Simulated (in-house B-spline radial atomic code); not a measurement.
**Mc⁴⁺: excited configurations**

How much energy does it take to promote electrons of Mc⁴⁺ to other shells? Each configuration is solved by itself and compared with the reference.

The numbers are computed with in-house B-spline radial atomic code version 1 (Dirac-Hartree-Fock, average of configuration, Fermi nucleus, basis-set limit), except any that are marked as measured or tabulated.

## Step 1: The system

| Item | Value |
| --- | --- |
| element | moscovium (Z = 115) |
| charge | +4 |
| electrons | 111 |
| configuration | [Rn] 5f14 6d10 7s1 |
| Hamiltonian | Dirac-Coulomb |
| nucleus | Fermi, rms radius 6.104 fm |

The outer shells:

[Rn] 5f14 6d10 7s1
```
[Rn] core
5f [↑↓][↑↓][↑↓][↑↓][↑↓][↑↓][↑↓]
6d [↑↓][↑↓][↑↓][↑↓][↑↓]
7s [↑ ]
```

The boxes draw the filling by Hund's rule, which heavy ions in jj coupling don't follow; these runs average over all states of the configuration.

The configuration is taken from the isoelectronic series, and need not be the lowest at this charge.

Settings, as recorded:

```ini
Z = 115
electrons = 111.0
configuration = [Rn] 5f14 6d10 7s1
hamiltonian = dirac
method = hf
spin_polarised = False
nucleus = fermi
rms_radius = 6.103572572549927
mass_number = 290
atomic_mass = 290.196235
speed_of_light = 137.035999084
```

From the earlier run of the reference: total energy -50944.958844 hartree. Levels, eight at most:

```
orbital  occupation  energy (eV)  <r> (bohr)
  6s1/2           2      -236.49      0.8748
  6p1/2           2      -189.46      0.9246
  5f5/2           6      -171.69      0.6502
  5f7/2           8      -163.49      0.6650
  6p3/2           4      -129.02       1.137
  6d3/2           4      -69.651       1.370
  6d5/2           6      -64.509       1.453
  7s1/2           1      -58.832       1.924
```

## Step 2: [Rn] 5f13 6d10 7s1 10f1

The settings differ from step 1 so:

```diff
@@ -2,3 +2,3 @@
 electrons = 111.0
-configuration = [Rn] 5f14 6d10 7s1
+configuration = [Rn] 5f13 6d10 7s1 10f1
 hamiltonian = dirac
```

Main fields of the result record, rounded:

```text
{
  "status": "converged",
  "iterations": 10,
  "energy [hartree]": {"total": -50939.2613136, "kinetic": 75003.0161501, "nuclear": -142946.315979, "coulomb": 17712.0327025, "exact_exchange": -707.994187396},
  "breit [hartree]": {"gaunt": 98.73341, "retardation": -9.880604, "frequency_dependence": -2.864214},
  "qed [hartree]": {"uehling": -38.01643, "wichmann_kroll": 2.432485},
  "recoil [hartree]": 0.04438115,
  "orbitals [hartree, bohr; first row names the columns]": [
    ["name", "occ", "eps", "<r>"],
    ["1s1/2", 2.0, -7610.0934, 0.0093173],
    ["2s1/2", 2.0, -1578.0083, 0.038163],
    ["2p1/2", 2.0, -1539.1599, 0.029336],
    ["2p3/2", 4.0, -1074.1207, 0.043265],
    ["3s1/2", 2.0, -431.63725, 0.10166],
    ["3p1/2", 2.0, -412.32869, 0.093693],
    ["3p3/2", 4.0, -298.62356, 0.11844],
    ["3d3/2", 4.0, -268.2389, 0.10091],
    ["3d5/2", 6.0, -249.61437, 0.10753],
    ["4s1/2", 2.0, -128.98863, 0.21834],
    ["4p1/2", 2.0, -119.36783, 0.21357],
    ["4p3/2", 4.0, -86.395286, 0.25757],
    ["4d3/2", 4.0, -71.379312, 0.2488],
    ["4d5/2", 6.0, -66.194306, 0.26037],
    ["5s1/2", 2.0, -37.083536, 0.43209],
    ["5p1/2", 2.0, -32.633847, 0.43792],
    ["5p3/2", 4.0, -23.054632, 0.52116],
    ["4f5/2", 6.0, -46.552719, 0.2397],
    ["4f7/2", 8.0, -45.032317, 0.24507],
    ["5d3/2", 4.0, -16.459781, 0.54752],
    ["5d5/2", 6.0, -15.095981, 0.57164],
    ["6s1/2", 2.0, -9.4069568, 0.86747],
    ["6p1/2", 2.0, -7.6566129, 0.91467],
    ["6p3/2", 4.0, -5.3630646, 1.1166],
    ["5f5/2", 5.5714, -7.1225729, 0.64334],
    ["5f7/2", 7.4286, -6.8165416, 0.65746],
    ["6d3/2", 4.0, -3.1084478, 1.3231],
    ["6d5/2", 6.0, -2.9000552, 1.3981],
    ["7s1/2", 1.0, -2.5857666, 1.8469],
    ["10f5/2", 0.42857, -0.20950372, 16.727],
    ["10f7/2", 0.57143, -0.20887156, 16.788]
  ],
  "sum_r [bohr^k]": {"-1": 1244.192, "1": 68.32396, "2": 364.5818},
  "energy_minus_base [hartree]": 5.69753029
}
```

Run time: 1.9 s. Hardware: 1 thread, shared host.

energy_minus_base is the energy less that of the reference run.

## Step 3: Configuration [Xe] 4f14 5d9 5f14 6s2 6p6 6d10 7s1 9p1

The settings differ from step 2 so:

```diff
@@ -2,3 +2,3 @@
 electrons = 111.0
-configuration = [Rn] 5f13 6d10 7s1 10f1
+configuration = [Xe] 4f14 5d9 5f14 6s2 6p6 6d10 7s1 9p1
 hamiltonian = dirac
```

Main fields:

```text
{
  "status": "converged",
  "iterations": 10,
  "energy [hartree]": {"total": -50930.9250636, "kinetic": 74993.7919342, "nuclear": -142928.126215, "coulomb": 17710.397771, "exact_exchange": -706.988553679},
  "breit [hartree]": {"gaunt": 98.70244, "retardation": -9.875584, "frequency_dependence": -2.86394},
  "qed [hartree]": {"uehling": -38.0174, "wichmann_kroll": 2.432546},
  "recoil [hartree]": 0.04439652,
  "orbitals [hartree, bohr; first row names the columns]": [
    ["name", "occ", "eps", "<r>"],
    ["1s1/2", 2.0, -7610.2591, 0.0093173],
    ["2s1/2", 2.0, -1578.1496, 0.038162],
    ["2p1/2", 2.0, -1539.3105, 0.029335],
    ["2p3/2", 4.0, -1074.2521, 0.043263],
    ["3s1/2", 2.0, -431.69683, 0.10166],
    ["3p1/2", 2.0, -412.39579, 0.093687],
    ["3p3/2", 4.0, -298.67615, 0.11843],
    ["3d3/2", 4.0, -268.30194, 0.10091],
    ["3d5/2", 6.0, -249.67223, 0.10752],
    ["4s1/2", 2.0, -129.01784, 0.21834],
    ["4p1/2", 2.0, -119.39562, 0.21357],
    ["4p3/2", 4.0, -86.423576, 0.25755],
    ["4d3/2", 4.0, -71.401298, 0.24902],
    ["4d5/2", 6.0, -66.215544, 0.26063],
    ["5s1/2", 2.0, -37.057123, 0.43177],
    ["5p1/2", 2.0, -32.591879, 0.43753],
    ["5p3/2", 4.0, -22.99067, 0.52076],
    ["4f5/2", 6.0, -46.586095, 0.23941],
    ["4f7/2", 8.0, -45.065347, 0.24476],
    ["5d3/2", 3.6, -16.459134, 0.54973],
    ["5d5/2", 5.4, -15.094047, 0.57409],
    ["5f5/2", 6.0, -7.0581897, 0.64257],
    ["5f7/2", 8.0, -6.7497174, 0.65664],
    ["6s1/2", 2.0, -9.3429621, 0.86657],
    ["6p1/2", 2.0, -7.5909123, 0.91358],
    ["6p3/2", 4.0, -5.2904688, 1.1152],
    ["6d3/2", 4.0, -3.0324042, 1.3189],
    ["6d5/2", 6.0, -2.823246, 1.3938],
    ["7s1/2", 1.0, -2.5085339, 1.8464],
    ["9p1/2", 0.33333, -0.53856301, 6.8884],
    ["9p3/2", 0.66667, -0.4857993, 7.638]
  ],
  "sum_r [bohr^k]": {"-1": 1244.034, "1": 58.99167, "2": 109.2256},
  "energy_minus_base [hartree]": 14.0337803
}
```

It took 1.9 s on 1 thread, shared host.

## Step 4: [Rn] 5f14 6d10 10f1

The settings differ from step 3 so:

```diff
@@ -2,3 +2,3 @@
 electrons = 111.0
-configuration = [Xe] 4f14 5d9 5f14 6s2 6p6 6d10 7s1 9p1
+configuration = [Rn] 5f14 6d10 10f1
 hamiltonian = dirac
```

Main fields:

```text
{
  "status": "converged",
  "iterations": 10,
  "energy [hartree]": {"total": -50943.0193591, "kinetic": 75002.1334448, "nuclear": -142997.566063, "coulomb": 17762.2661634, "exact_exchange": -709.852904152},
  "breit [hartree]": {"gaunt": 98.7179, "retardation": -9.878377, "frequency_dependence": -2.863743},
  "qed [hartree]": {"uehling": -38.01159, "wichmann_kroll": 2.432199},
  "recoil [hartree]": 0.04437587,
  "orbitals [hartree, bohr; first row names the columns]": [
    ["name", "occ", "eps", "<r>"],
    ["1s1/2", 2.0, -7609.6129, 0.0093173],
    ["2s1/2", 2.0, -1577.492, 0.038163],
    ["2p1/2", 2.0, -1538.6541, 0.029335],
    ["2p3/2", 4.0, -1073.6004, 0.043264],
    ["3s1/2", 2.0, -431.08574, 0.10166],
    ["3p1/2", 2.0, -411.78216, 0.093692],
    ["3p3/2", 4.0, -298.07464, 0.11844],
    ["3d3/2", 4.0, -267.6936, 0.10091],
    ["3d5/2", 6.0, -249.06725, 0.10753],
    ["4s1/2", 2.0, -128.44997, 0.21837],
    ["4p1/2", 2.0, -118.83145, 0.21359],
    ["4p3/2", 4.0, -85.867165, 0.25761],
    ["4d3/2", 4.0, -70.851053, 0.24885],
    ["4d5/2", 6.0, -65.667755, 0.26043],
    ["5s1/2", 2.0, -36.590879, 0.4326],
    ["5p1/2", 2.0, -32.151876, 0.43849],
    ["5p3/2", 4.0, -22.607844, 0.52231],
    ["4f5/2", 6.0, -46.026131, 0.23953],
    ["4f7/2", 8.0, -44.506301, 0.24489],
    ["5d3/2", 4.0, -16.041786, 0.54943],
    ["5d5/2", 6.0, -14.687583, 0.57391],
    ["6s1/2", 2.0, -9.0889835, 0.87522],
    ["6p1/2", 2.0, -7.3682532, 0.92368],
    ["6p3/2", 4.0, -5.1385165, 1.1303],
    ["5f5/2", 6.0, -6.7190468, 0.64996],
    ["5f7/2", 8.0, -6.417746, 0.66475],
    ["6d3/2", 4.0, -2.9451448, 1.3536],
    ["6d5/2", 6.0, -2.7505215, 1.432],
    ["10f5/2", 0.42857, -0.2073014, 16.907],
    ["10f7/2", 0.57143, -0.20674228, 16.964]
  ],
  "sum_r [bohr^k]": {"-1": 1244.638, "1": 67.84428, "2": 369.5888},
  "energy_minus_base [hartree]": 1.9394848
}
```

Wall time 1.7 s (1 thread, shared host).

## Step 5: [Rn] 5f14 6d9 7s1 9p1

The settings differ from step 4 so:

```diff
@@ -2,3 +2,3 @@
 electrons = 111.0
-configuration = [Rn] 5f14 6d10 10f1
+configuration = [Rn] 5f14 6d9 7s1 9p1
 hamiltonian = dirac
```

Main fields:

```text
{
  "status": "converged",
  "iterations": 10,
  "energy [hartree]": {"total": -50943.0546863, "kinetic": 75004.8218664, "nuclear": -142997.087451, "coulomb": 17758.2781156, "exact_exchange": -709.06721709},
  "breit [hartree]": {"gaunt": 98.72153, "retardation": -9.878652, "frequency_dependence": -2.863605},
  "qed [hartree]": {"uehling": -38.01536, "wichmann_kroll": 2.432417},
  "recoil [hartree]": 0.04437617,
  "orbitals [hartree, bohr; first row names the columns]": [
    ["name", "occ", "eps", "<r>"],
    ["1s1/2", 2.0, -7609.6428, 0.0093173],
    ["2s1/2", 2.0, -1577.5337, 0.038163],
    ["2p1/2", 2.0, -1538.6923, 0.029335],
    ["2p3/2", 4.0, -1073.6409, 0.043264],
    ["3s1/2", 2.0, -431.12645, 0.10166],
    ["3p1/2", 2.0, -411.82135, 0.093692],
    ["3p3/2", 4.0, -298.11308, 0.11844],
    ["3d3/2", 4.0, -267.73213, 0.10091],
    ["3d5/2", 6.0, -249.10563, 0.10753],
    ["4s1/2", 2.0, -128.4885, 0.21836],
    ["4p1/2", 2.0, -118.86752, 0.21359],
    ["4p3/2", 4.0, -85.903441, 0.25761],
    ["4d3/2", 4.0, -70.885721, 0.24886],
    ["4d5/2", 6.0, -65.70252, 0.26044],
    ["5s1/2", 2.0, -36.627707, 0.43255],
    ["5p1/2", 2.0, -32.184148, 0.4385],
    ["5p3/2", 4.0, -22.641569, 0.52237],
    ["4f5/2", 6.0, -46.061658, 0.23953],
    ["4f7/2", 8.0, -44.54182, 0.24489],
    ["5d3/2", 4.0, -16.072865, 0.54988],
    ["5d5/2", 6.0, -14.719068, 0.57441],
    ["6s1/2", 2.0, -9.1213595, 0.87276],
    ["6p1/2", 2.0, -7.3805905, 0.92117],
    ["6p3/2", 4.0, -5.1360857, 1.128],
    ["5f5/2", 6.0, -6.7496647, 0.64926],
    ["5f7/2", 8.0, -6.4485316, 0.664],
    ["6d3/2", 3.6, -2.9444514, 1.3446],
    ["6d5/2", 5.4, -2.7486374, 1.4207],
    ["7s1/2", 1.0, -2.4704557, 1.8686],
    ["9p1/2", 0.33333, -0.5353302, 6.9294],
    ["9p3/2", 0.66667, -0.48314888, 7.68]
  ],
  "sum_r [bohr^k]": {"-1": 1244.634, "1": 58.68444, "2": 109.3179},
  "energy_minus_base [hartree]": 1.90415755
}
```

Wall time 2 s (1 thread, shared host).

## Step 6: Run with [Xe] 4f14 5d9 5f14 6s2 6p6 6d10 7s1 9f1

The settings differ from step 5 so:

```diff
@@ -2,3 +2,3 @@
 electrons = 111.0
-configuration = [Rn] 5f14 6d9 7s1 9p1
+configuration = [Xe] 4f14 5d9 5f14 6s2 6p6 6d10 7s1 9f1
 hamiltonian = dirac
```

Main fields:

```text
{
  "status": "converged",
  "iterations": 10,
  "energy [hartree]": {"total": -50930.6980054, "kinetic": 74993.4789641, "nuclear": -142921.342436, "coulomb": 17704.151055, "exact_exchange": -706.985588848},
  "breit [hartree]": {"gaunt": 98.70189, "retardation": -9.87551, "frequency_dependence": -2.863906},
  "qed [hartree]": {"uehling": -38.01737, "wichmann_kroll": 2.432544},
  "recoil [hartree]": 0.04439631,
  "orbitals [hartree, bohr; first row names the columns]": [
    ["name", "occ", "eps", "<r>"],
    ["1s1/2", 2.0, -7610.3177, 0.0093173],
    ["2s1/2", 2.0, -1578.2073, 0.038162],
    ["2p1/2", 2.0, -1539.3683, 0.029335],
    ["2p3/2", 4.0, -1074.3097, 0.043263],
    ["3s1/2", 2.0, -431.75387, 0.10166],
    ["3p1/2", 2.0, -412.45286, 0.093687],
    ["3p3/2", 4.0, -298.73315, 0.11843],
    ["3d3/2", 4.0, -268.35904, 0.10091],
    ["3d5/2", 6.0, -249.7293, 0.10752],
    ["4s1/2", 2.0, -129.07472, 0.21834],
    ["4p1/2", 2.0, -119.45249, 0.21357],
    ["4p3/2", 4.0, -86.480426, 0.25755],
    ["4d3/2", 4.0, -71.458233, 0.24902],
    ["4d5/2", 6.0, -66.272476, 0.26063],
    ["5s1/2", 2.0, -37.11382, 0.43177],
    ["5p1/2", 2.0, -32.648591, 0.43754],
    ["5p3/2", 4.0, -23.047334, 0.52076],
    ["4f5/2", 6.0, -46.64305, 0.23941],
    ["4f7/2", 8.0, -45.122303, 0.24476],
    ["5d3/2", 3.6, -16.515899, 0.54972],
    ["5d5/2", 5.4, -15.150805, 0.57408],
    ["5f5/2", 6.0, -7.1149055, 0.64255],
    ["5f7/2", 8.0, -6.8064265, 0.65661],
    ["6s1/2", 2.0, -9.3987835, 0.86658],
    ["6p1/2", 2.0, -7.6467817, 0.91361],
    ["6p3/2", 4.0, -5.3462067, 1.1152],
    ["6d3/2", 4.0, -3.0882351, 1.3187],
    ["6d5/2", 6.0, -2.8790681, 1.3934],
    ["7s1/2", 1.0, -2.5621665, 1.8463],
    ["9f5/2", 0.42857, -0.27682355, 12.372],
    ["9f7/2", 0.57143, -0.27591368, 12.425]
  ],
  "sum_r [bohr^k]": {"-1": 1243.975, "1": 64.00245, "2": 222.0737},
  "energy_minus_base [hartree]": 14.2608385
}
```

It took 2.4 s on 1 thread, shared host.

## Step 7: [Rn] 5f14 6d10 9f1

The settings differ from step 6 so:

```diff
@@ -2,3 +2,3 @@
 electrons = 111.0
-configuration = [Xe] 4f14 5d9 5f14 6s2 6p6 6d10 7s1 9f1
+configuration = [Rn] 5f14 6d10 9f1
 hamiltonian = dirac
```

Main fields:

```text
{
  "status": "converged",
  "iterations": 10,
  "energy [hartree]": {"total": -50943.0851788, "kinetic": 75002.1960319, "nuclear": -143000.559488, "coulomb": 17765.1337564, "exact_exchange": -709.855479246},
  "breit [hartree]": {"gaunt": 98.71787, "retardation": -9.878373, "frequency_dependence": -2.863741},
  "qed [hartree]": {"uehling": -38.01159, "wichmann_kroll": 2.432199},
  "recoil [hartree]": 0.04437594,
  "orbitals [hartree, bohr; first row names the columns]": [
    ["name", "occ", "eps", "<r>"],
    ["1s1/2", 2.0, -7609.5869, 0.0093173],
    ["2s1/2", 2.0, -1577.4659, 0.038163],
    ["2p1/2", 2.0, -1538.628, 0.029335],
    ["2p3/2", 4.0, -1073.5743, 0.043264],
    ["3s1/2", 2.0, -431.05957, 0.10166],
    ["3p1/2", 2.0, -411.75599, 0.093692],
    ["3p3/2", 4.0, -298.04847, 0.11844],
    ["3d3/2", 4.0, -267.66744, 0.10091],
    ["3d5/2", 6.0, -249.04107, 0.10753],
    ["4s1/2", 2.0, -128.4238, 0.21837],
    ["4p1/2", 2.0, -118.80528, 0.21359],
    ["4p3/2", 4.0, -85.841012, 0.25761],
    ["4d3/2", 4.0, -70.824898, 0.24885],
    ["4d5/2", 6.0, -65.641601, 0.26043],
    ["5s1/2", 2.0, -36.564767, 0.4326],
    ["5p1/2", 2.0, -32.125772, 0.43849],
    ["5p3/2", 4.0, -22.581768, 0.52231],
    ["4f5/2", 6.0, -45.99998, 0.23954],
    ["4f7/2", 8.0, -44.480151, 0.24489],
    ["5d3/2", 4.0, -16.015728, 0.54943],
    ["5d5/2", 6.0, -14.661528, 0.57391],
    ["6s1/2", 2.0, -9.06295, 0.87523],
    ["6p1/2", 2.0, -7.3422427, 0.9237],
    ["6p3/2", 4.0, -5.112619, 1.1303],
    ["5f5/2", 6.0, -6.6930347, 0.64996],
    ["5f7/2", 8.0, -6.3917359, 0.66475],
    ["6d3/2", 4.0, -2.9195916, 1.3539],
    ["6d5/2", 6.0, -2.7250476, 1.4323],
    ["9f5/2", 0.42857, -0.27326988, 12.537],
    ["9f7/2", 0.57143, -0.27247656, 12.587]
  ],
  "sum_r [bohr^k]": {"-1": 1244.664, "1": 63.47308, "2": 224.8847},
  "energy_minus_base [hartree]": 1.87366509
}
```

It took 2.1 s on 1 thread, shared host.

## Step 8: The excitation energies

| net move | configuration | energy above the reference (eV) | largest <r> (bohr) |
| --- | --- | --- | --- |
| 7s → 9f | [Rn] 5f14 6d10 9f1 | 50.985 | 12.6 |
| 6d → 9p | [Rn] 5f14 6d9 7s1 9p1 | 51.815 | 7.68 |
| 7s → 10f | [Rn] 5f14 6d10 10f1 | 52.776 | 17.0 |
| 5f → 10f | [Rn] 5f13 6d10 7s1 10f1 | 155.04 | 16.8 |
| 5d → 9p | [Xe] 4f14 5d9 5f14 6s2 6p6 6d10 7s1 9p1 | 381.88 | 7.64 |
| 5d → 9f | [Xe] 4f14 5d9 5f14 6s2 6p6 6d10 7s1 9f1 | 388.06 | 12.4 |

Quantum defects of the promoted electron, δ = n − ζ/√(−2ε) with ζ = 5 and ε its orbital energy in hartree:

| promotion | δ |
| --- | --- |
| 7s → 9f | 2.231 |
| 6d → 9p | 4.003 |
| 7s → 10f | 2.229 |
| 5f → 10f | 2.269 |
| 5d → 9p | 4.017 |
| 5d → 9f | 2.274 |

**Reading.** At the bottom stands 7s → 9f (50.985 eV), at the top 5d → 9f (388.06 eV). 3 of them lie more than 2 % above the ionisation threshold that Koopmans' theorem gives (58.832 eV), where such states can decay by emitting an electron. Two partly filled shells share a symmetry and can mix in the average, which may lower the energy, for: 5f → 10f. These are averages over configurations, without correlation, not spectroscopic levels.
